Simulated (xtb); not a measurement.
# GFN2-xTB run of C2H8AlFS (SMILES C[S+]([AlH3-])CF)

What is the vertical ionisation energy of C2H8AlFS at GFN2-xTB? 

Program for the calculation: xtb 6.7.1.

17 further runs of the same task are left out: 17 set aside as unsound or not needed.

## Step 1: Starting point

C2H8AlFS has 13 atoms, charge 0, and is taken as a singlet. SMILES: `C[S+]([AlH3-])CF`. Geometry: a GFN2-xTB relaxation, a rough one for these elements and not checked as a minimum. This is one conformer, not always the lowest.

Bond lengths: C1–S2 1.812 Å, S2–Al3 2.468 Å, S2–C4 1.819 Å, C4–F5 1.356 Å, C1–H6 1.086 Å, C1–H7 1.093 Å, C1–H8 1.086 Å, Al3–H9 1.579 Å, Al3–H10 1.568 Å, Al3–H11 1.563 Å, C4–H12 1.097 Å, C4–H13 1.092 Å. Some angles: C1–S2–Al3 90.7°, C1–S2–C4 100.6°, Al3–S2–C4 89.7°, S2–C4–F5 110.5°, S2–C1–H6 106.5°, S2–C1–H7 110.3°, S2–C1–H8 108.6°, S2–Al3–H9 97.9°, S2–Al3–H10 93.2°, S2–Al3–H11 93.2°.

## Step 2: Energy and forces at GFN2-xTB

Contents of mol.coord:

```
$coord
     -2.569233844519     -0.368534388825     -1.680155497405  c
      0.682644665260      0.676521952616     -1.910720981870  s
      2.061407743048     -2.801311109884      0.875113271053  al
      0.839340755514      2.845549598461      0.751392901674  c
     -0.933335732953      4.681645295670      0.519145560957  f
     -3.064172013819     -1.142660695777     -3.514493749318  h
     -2.752272716950     -1.820675532032     -0.223743573156  h
     -3.752410268408      1.255798598859     -1.264755900690  h
      0.071507236556     -2.389067355797      3.059202034112  h
      4.752812381524     -1.630228933192      1.281876819379  h
      1.459416588787     -4.876929593389     -1.138144250340  h
      0.500097121621      1.841651492015      2.532667644007  h
      2.704235878862      3.728221774013      0.712615721596  h
$end
```

Command:

```bash
$ xtb mol.coord --json --gfn2 --grad > run.log
```

The log of the run:

```text
* xtb version 6.7.1
[...]
          :  # basis functions                  40          :
[...]
          :  # electrons                        32          :
[...]
          :  Hamiltonian                  GFN2-xTB          :
[...]
          :  net charge                          0          :
          :  unpaired electrons                  0          :
[...]
   *** convergence criteria satisfied after 13 iterations ***
[...]
         ::                     SUMMARY                     ::
         :::::::::::::::::::::::::::::::::::::::::::::::::::::
         :: total energy             -17.415711223489 Eh    ::
         :: gradient norm              0.000333883751 Eh/a0 ::
         :: HOMO-LUMO gap              4.209221026062 eV    ::
         ::.................................................::
         :: SCC energy               -17.541758444605 Eh    ::
         :: -> isotropic ES            0.043954527241 Eh    ::
         :: -> anisotropic ES          0.007083573124 Eh    ::
         :: -> anisotropic XC         -0.010450739943 Eh    ::
         :: -> dispersion             -0.009416349201 Eh    ::
         :: repulsion energy           0.126047221116 Eh    ::
         :: add. restraining           0.000000000000 Eh    ::
         :: total charge               0.000000000000 e     ::
         :::::::::::::::::::::::::::::::::::::::::::::::::::::
[...]
        16        2.0000           -0.4049163             -11.0183 (HOMO)
        17                         -0.2502302              -6.8091 (LUMO)
[...]
     #   Z          covCN         q      C6AA      α(0)
     1   6          3.750    -0.072    21.947     6.681
     2  16          2.745    -0.067   143.849    20.186
     3  13          3.428     0.365    93.436    19.697
     4   6          3.609     0.133    18.900     6.279
     5   9          0.803    -0.216    11.401     3.989
     6   1          0.925     0.086     1.919     2.166
     7   1          0.924     0.090     1.877     2.143
     8   1          0.925     0.088     1.895     2.153
     9   1          0.873    -0.213    11.908     5.403
    10   1          0.876    -0.188     9.970     4.944
    11   1          0.878    -0.184     9.720     4.881
    12   1          0.924     0.090     1.880     2.144
    13   1          0.924     0.088     1.902     2.157
[...]
     #   Z sym  total        # sym  WBO       # sym  WBO       # sym  WBO
 ---------------------------------------------------------------------------
     1   6      3.963 --     2      1.005     8      0.975     6      0.974
                             7      0.949
     2  16      2.395 --     1      1.005     4      0.980     3      0.291
     3  13      3.077 --    11      0.894    10      0.892     9      0.875
                             2      0.291
     4   6      3.898 --     2      0.980     5      0.970    13      0.961
                            12      0.941
     5   9      1.056 --     4      0.970
     6   1      0.993 --     1      0.974
     7   1      0.992 --     1      0.949
     8   1      0.992 --     1      0.975
     9   1      0.955 --     3      0.875
    10   1      0.965 --     3      0.892
[...]
molecular dipole:
                 x           y           z       tot (Debye)
 q only:       -0.530       0.378      -0.269
   full:       -0.520       0.220       0.059       1.443
molecular quadrupole (traceless):
[...]
          | TOTAL ENERGY              -17.415711223489 Eh   |
          | GRADIENT NORM               0.000333883751 Eh/α |
          | HOMO-LUMO GAP               4.209221026062 eV   |
           -------------------------------------------------
[...]
```

Standard error:

```text
normal termination of xtb
```

Wall time 0.026 s (1 thread of Arm Neoverse V1, shared host).

## Step 3: The doublet cation

Contents of .CHRG:

```
1
```

Contents of .UHF:

```
1
```

Contents of coord:

```
$coord
     -2.569233844519     -0.368534388825     -1.680155497405  c
      0.682644665260      0.676521952616     -1.910720981870  s
      2.061407743048     -2.801311109884      0.875113271053  al
      0.839340755514      2.845549598461      0.751392901674  c
     -0.933335732953      4.681645295670      0.519145560957  f
     -3.064172013819     -1.142660695777     -3.514493749318  h
     -2.752272716950     -1.820675532032     -0.223743573156  h
     -3.752410268408      1.255798598859     -1.264755900690  h
      0.071507236556     -2.389067355797      3.059202034112  h
      4.752812381524     -1.630228933192      1.281876819379  h
      1.459416588787     -4.876929593389     -1.138144250340  h
      0.500097121621      1.841651492015      2.532667644007  h
      2.704235878862      3.728221774013      0.712615721596  h
$end
```

Command:

```bash
$ xtb coord --grad --gfn2 | tee out.txt
```

The log of the run (excerpt; [...] marks lines left out):

```text
* xtb version 6.7.1
[...]
          :  # basis functions                  40          :
[...]
          :  # electrons                        31          :
[...]
          :  Hamiltonian                  GFN2-xTB          :
[...]
          :  net charge                          1          :
          :  unpaired electrons                  1          :
[...]
   *** convergence criteria satisfied after 17 iterations ***
[...]
         ::                     SUMMARY                     ::
         :::::::::::::::::::::::::::::::::::::::::::::::::::::
         :: total energy             -16.908915695311 Eh    ::
         :: gradient norm              0.022648800340 Eh/a0 ::
         :: HOMO-LUMO gap              4.784760738787 eV    ::
         ::.................................................::
         :: SCC energy               -17.034962916428 Eh    ::
         :: -> isotropic ES            0.129019302396 Eh    ::
         :: -> anisotropic ES         -0.000426165179 Eh    ::
         :: -> anisotropic XC         -0.009254636945 Eh    ::
         :: -> dispersion             -0.007212597701 Eh    ::
         :: repulsion energy           0.126047221116 Eh    ::
         :: add. restraining           0.000000000000 Eh    ::
         :: total charge               1.000000000000 e     ::
         :::::::::::::::::::::::::::::::::::::::::::::::::::::
[...]
        16        1.1753           -0.6067717             -16.5111 (HOMO)
        17                         -0.4309349             -11.7263 (LUMO)
[...]
molecular dipole:
                 x           y           z       tot (Debye)
 q only:        0.531      -0.846      -0.207
   full:        0.604      -0.959      -0.009       2.881
molecular quadrupole (traceless):
[...]
          | TOTAL ENERGY              -16.908915695311 Eh   |
          | GRADIENT NORM               0.022648800340 Eh/α |
          | HOMO-LUMO GAP               4.784760738787 eV   |
           -------------------------------------------------
[...]
```

Standard error:

```text
normal termination of xtb
```

Run time: 0.03 s. Hardware: 1 thread of Arm Neoverse V1, shared host.

## Step 4: Outcome

Level: GFN2-xTB.

| quantity | value |
| --- | --- |
| singlet C2H8AlFS: total energy | -17.41571 Eh |
| singlet C2H8AlFS: dipole moment | 1.44 D |
| singlet C2H8AlFS: HOMO energy | -11.02 eV |
| singlet C2H8AlFS: LUMO energy | -6.81 eV |
| singlet C2H8AlFS: HOMO–LUMO gap | 4.21 eV |
| singlet C2H8AlFS: dispersion energy | -24.72 kJ/mol |
| singlet C2H8AlFS: largest force on an atom | 0.008 eV/Å |
| singlet C2H8AlFS: mean polarisability (D4 model) | 82.8 bohr³ |
| doublet cation: total energy | -16.90892 Eh |
| doublet cation: HOMO energy (partly filled) | -16.51 eV |
| doublet cation: LUMO energy | -11.73 eV |
| doublet cation: dispersion energy | -18.94 kJ/mol |
| doublet cation: largest force on an atom | 0.638 eV/Å |
| doublet cation: mean polarisability (D4 model) | 74.5 bohr³ |
| vertical ionisation energy (to the doublet cation) | 13.791 eV |

What this shows: The vertical ionisation energy comes to 13.79 eV (1331 kJ/mol). xTB total energies overstate such differences by several eV unless an empirical shift is taken off; none is applied here.
